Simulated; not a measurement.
A first try at a rigid scan of one bond length of C2H6AlO, SMILES C[CH2][Al][OH], using the program's Python interface.

Input file `c2h6alo.xyz`:
```text
10

C    -0.95420    0.50510    0.03030
C    -0.25610   -0.46380    0.87360
Al    1.37480   -1.10260   -0.05420
O     1.91360   -0.45630   -1.70920
H    -1.30510    0.08190   -0.96290
H    -1.91520    0.90130    0.55380
H    -0.33620    1.43800   -0.17820
H    -0.86780   -1.31770    1.07190
H     0.03770    0.02480    1.88160
H     2.39160    0.33820   -1.50380
```

`scan_c2h6alo.py`
```python
import dft as az
import numpy as np


def main() -> None:
    geometry = az.Crystal.molecule_from_extxyz("c2h6alo.xyz")

    symbols = [site.symbol for site in geometry.cartesian_sites]
    start = np.array([site.position_ang for site in geometry.cartesian_sites])
    axis = (start[0] - start[1]) / np.linalg.norm(start[0] - start[1])
    moving = [0, 4, 5, 6]
    lengths, energies = [1.287, 1.345, 1.403, 1.462, 1.52, 1.579, 1.637, 1.725], []
    for length in lengths:
        xyz = start.copy()
        xyz[moving] += (length - np.linalg.norm(start[0] - start[1])) * axis
        point = az.Crystal.molecule()
        for symbol, place in zip(symbols, xyz):
            point = point.atom(symbol, place.tolist())
        calc = point.calculation()
        calc = calc.basis(gaussian="def2-SVP")
        calc = calc.correlation("mp2")
        calc = calc.spin("collinear", total=1)
        data = calc.report
        energies.append(data["free_energy_ev"])
        print(f"r = {length:6.3f} A  E = {energies[-1]:.5f} eV  <S^2> = {abs(data['mean_field']['state']['spin_squared']):.3f}")

    fit = np.polynomial.Polynomial.fit(lengths, np.array(energies) - min(energies), 4).convert()
    roots = [r.real for r in fit.deriv().roots() if abs(r.imag) < 1e-9 and fit.deriv(2)(r.real) > 0]
    r_e = min(roots, key=lambda r: abs(r - lengths[int(np.argmin(energies))]))
    print(f"minimum of the fit at {r_e:.4f} A, force constant {fit.deriv(2)(r_e):.2f} eV/A^2")


if __name__ == "__main__":
    main()
```

```console
$ python scan_c2h6alo.py
Traceback (most recent call last):
  File "scan_c2h6alo.py", line 34, in <module>
    main()
    ~~~~^^
  File "scan_c2h6alo.py", line 23, in main
    data = calc.report
           ^^^^^^^^^^^
AttributeError: 'Calculation' object has no attribute 'report'
```

Why does it end like this?

The fault: the calculation is never run. The change:

```diff
--- before
+++ after
@@ -22,3 +22,3 @@
         calc = calc.spin("collinear", total=1)
-        data = calc.report
+        data = calc.run().report
         energies.append(data["free_energy_ev"])
```

With that change:

`python scan_c2h6alo.py` gives:
```text
r =  1.287 A  E = -10783.59757 eV  <S^2> = 0.758
r =  1.345 A  E = -10784.25456 eV  <S^2> = 0.758
r =  1.403 A  E = -10784.66507 eV  <S^2> = 0.758
r =  1.462 A  E = -10784.89124 eV  <S^2> = 0.757
r =  1.520 A  E = -10784.97196 eV  <S^2> = 0.757
r =  1.579 A  E = -10784.94671 eV  <S^2> = 0.757
r =  1.637 A  E = -10784.84402 eV  <S^2> = 0.757
r =  1.725 A  E = -10784.58665 eV  <S^2> = 0.757
minimum of the fit at 1.5329 A, force constant 28.59 eV/A^2
```

Notes:
- Total energies depend on the basis set; only differences at equal settings carry meaning.
- The rest of the molecule is held rigid at a force-field or estimated start geometry, and the basis set is modest; single-reference methods fail as a bond breaks.
- The species is open-shell (spin multiplicity 2).
- S² is that of the Hartree-Fock reference.
- Hardware and time: 16 s on 1 thread of Intel(R) Xeon(R) Platinum 8488C (Sapphire Rapids), with other jobs on the host, peak memory 0.26 GiB.
